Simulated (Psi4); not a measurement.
**BCl2F (dichlorofluoroborane) at B3LYP/6-31G(d) (spherical functions, sweep point 4)**

What is the energy change on altering one bond length of BCl2F (dichlorofluoroborane) at B3LYP/6-31G* (spherical functions, sweep point 4)? 

The calculation is run with Psi4 1.11.

## 1. The molecule

The species is BCl2F (4 atoms), meant as a singlet with charge 0. SMILES: `FB(Cl)Cl`. The coordinates come from a PBE0-D4/def2-TZVP relaxation.

Bond lengths: F1–B2 1.310 Å, B2–Cl3 1.739 Å, B2–Cl4 1.739 Å. Angles: F1–B2–Cl3 119.3°, F1–B2–Cl4 119.3°, Cl3–B2–Cl4 121.5°.

## 2. A single-point energy at B3LYP/6-31G(d) (spherical functions, sweep point 4)

File input.dat:

```
memory 1.6 GB

molecule m {
  0 1
  F      0.114370    -1.165320    -0.781190
  B      0.007910    -0.080610    -0.054040
  Cl    -1.549540     0.373780     0.571420
  Cl     1.427260     0.872140     0.263810
  units angstrom
  symmetry c1
}

set globals {
  basis 6-31G*
  reference rks
  puream true
  scf_type pk
  dft_radial_points 99
  dft_spherical_points 590
}

e, wfn = energy('b3lyp', return_wfn=True)
```

Run with:

```console
$ psi4 -n 1 input.dat output.dat
```

output.dat, shortened:

```text
[...]
  Running in c1 symmetry.
[...]
  Nuclear repulsion =  181.669072785720459
[...]
  Multiplicity = 1
[...]
  Nalpha       = 24
  Nbeta        = 24
[...]
    Number of basis functions: 64
[...]
   @RKS iter   1: -1045.16924944982748   -7.96832e-02   5.42844e-03 DIIS/ADIIS
[...]
   @RKS iter   7: -1045.21743114946776   -1.69224e-07   7.62674e-07 DIIS
[...]
    Orbital Energies [Eh]
    ---------------------
    Doubly Occupied:
       1A   -101.548581     2A   -101.548559     3A    -24.738965
       4A     -9.483346     5A     -9.483287     6A     -7.243947
       7A     -7.243943     8A     -7.238472     9A     -7.238466
      10A     -7.236671    11A     -7.236664    12A     -6.907473
      13A     -1.253001    14A     -0.882634    15A     -0.852014
      16A     -0.585357    17A     -0.510716    18A     -0.497958
      19A     -0.496709    20A     -0.406059    21A     -0.379306
      22A     -0.365572    23A     -0.349010    24A     -0.331554
[...]
  @RKS Final Energy: -1045.21743114946776
   => Energetics <=
    Nuclear Repulsion Energy =            181.6690727857204593
    One-Electron Energy =               -1804.8352861359312556
    Two-Electron Energy =                 635.2824380631666372
    DFT Exchange-Correlation Energy =     -57.3336558624234272
    Empirical Dispersion Energy =           0.0000000000000000
    VV10 Nonlocal Energy =                  0.0000000000000000
    Total Energy =                      -1045.2174311494677568
[...]
 Multipole Moments:
 ------------------------------------------------------------------------------------
     Multipole            Electronic (a.u.)      Nuclear  (a.u.)        Total (a.u.)
 ------------------------------------------------------------------------------------
 L = 1.  Multiply by 2.5417464519 to convert [e a0] to [Debye]
 Dipole X            :          0.0805117           -0.0786930            0.0018187
 Dipole Y            :         -0.8203589            0.8018151           -0.0185438
 Dipole Z            :         -0.5499488            0.5375133           -0.0124354
 Magnitude           :                                                    0.0224013
[...]
```

It took 6.6 s on 1 thread of Intel Xeon at 2.70GHz, shared host; peak memory 0.58 GiB.

## 3. The distorted shape at the same level

File input.in:

```
memory 1600 mb

molecule {
  0 1
  F     -0.595344    -1.641721    -0.940124
  B     -0.701804    -0.557011    -0.212974
  Cl    -2.259254    -0.102621     0.412486
  Cl     1.427260     0.872140     0.263810
  symmetry c1
}

set basis 6-31G*
set puream true
set scf_type pk
set dft_radial_points 99
set dft_spherical_points 590

energy('b3lyp')
print_variables()
```

Run with:

```console
$ psi4 input.in input.out -n 1
```

input.out, shortened:

```text
[...]
  Running in c1 symmetry.
[...]
  Nuclear repulsion =  155.548784422842260
[...]
  Multiplicity = 1
[...]
  Nalpha       = 24
  Nbeta        = 24
[...]
    Number of basis functions: 64
[...]
   @RKS iter   1: -1045.00282763350037   -3.35771e-01   6.69361e-03 DIIS/ADIIS
[...]
   @RKS iter   9: -1045.11870406516982   -6.19175e-08   6.82378e-07 DIIS
[...]
    Orbital Energies [Eh]
    ---------------------
    Doubly Occupied:
       1A   -101.597571     2A   -101.509228     3A    -24.794801
       4A     -9.530873     5A     -9.435845     6A     -7.292095
       7A     -7.285799     8A     -7.284110     9A     -7.199143
      10A     -7.189974    11A     -7.189636    12A     -6.978730
      13A     -1.300623    14A     -0.908922    15A     -0.762810
      16A     -0.629467    17A     -0.546630    18A     -0.537306
      19A     -0.505172    20A     -0.403862    21A     -0.394867
      22A     -0.333220    23A     -0.291981    24A     -0.290563
[...]
  @RKS Final Energy: -1045.11870406516982
   => Energetics <=
    Nuclear Repulsion Energy =            155.5487844228422603
    One-Electron Energy =               -1752.2245574800913346
    Two-Electron Energy =                 608.7449464496386327
    DFT Exchange-Correlation Energy =     -57.1878774575593951
    Empirical Dispersion Energy =           0.0000000000000000
    VV10 Nonlocal Energy =                  0.0000000000000000
    Total Energy =                      -1045.1187040651698226
[...]
 Multipole Moments:
 ------------------------------------------------------------------------------------
     Multipole            Electronic (a.u.)      Nuclear  (a.u.)        Total (a.u.)
 ------------------------------------------------------------------------------------
 L = 1.  Multiply by 2.5417464519 to convert [e a0] to [Debye]
 Dipole X            :         -1.4599806            0.1972966           -1.2626840
 Dipole Y            :         -1.6994604            0.9870752           -0.7123851
 Dipole Z            :         -0.7942665            0.5993187           -0.1949478
 Magnitude           :                                                    1.4628288
[...]
```

Wall time 6.9 s (1 thread of Intel Xeon at 2.70GHz, shared host); peak memory 0.55 GiB.

## 4. Results

Level: B3LYP/6-31G* (spherical functions, sweep point 4).

```
                                                          quantity           value
                                         first shape: total energy  -1045.21743 Eh
                                        first shape: dipole moment          0.06 D
                                          first shape: HOMO energy        -9.02 eV
                                          first shape: LUMO energy        -0.97 eV
                                        first shape: HOMO–LUMO gap         8.05 eV
                                     distorted shape: total energy  -1045.11870 Eh
                                    distorted shape: dipole moment          3.72 D
                                      distorted shape: HOMO energy        -7.91 eV
                                      distorted shape: LUMO energy        -3.68 eV
                                    distorted shape: HOMO–LUMO gap         4.23 eV
energy change with the B2–Cl4 bond stretched from 1.739 to 2.608 Å        2.687 eV
```

In words: With the B2–Cl4 bond stretched from 1.739 to 2.608 Å the energy rises by 2.69 eV (259 kJ/mol). The first shape isn't relaxed at this level, so the change isn't measured from a minimum.
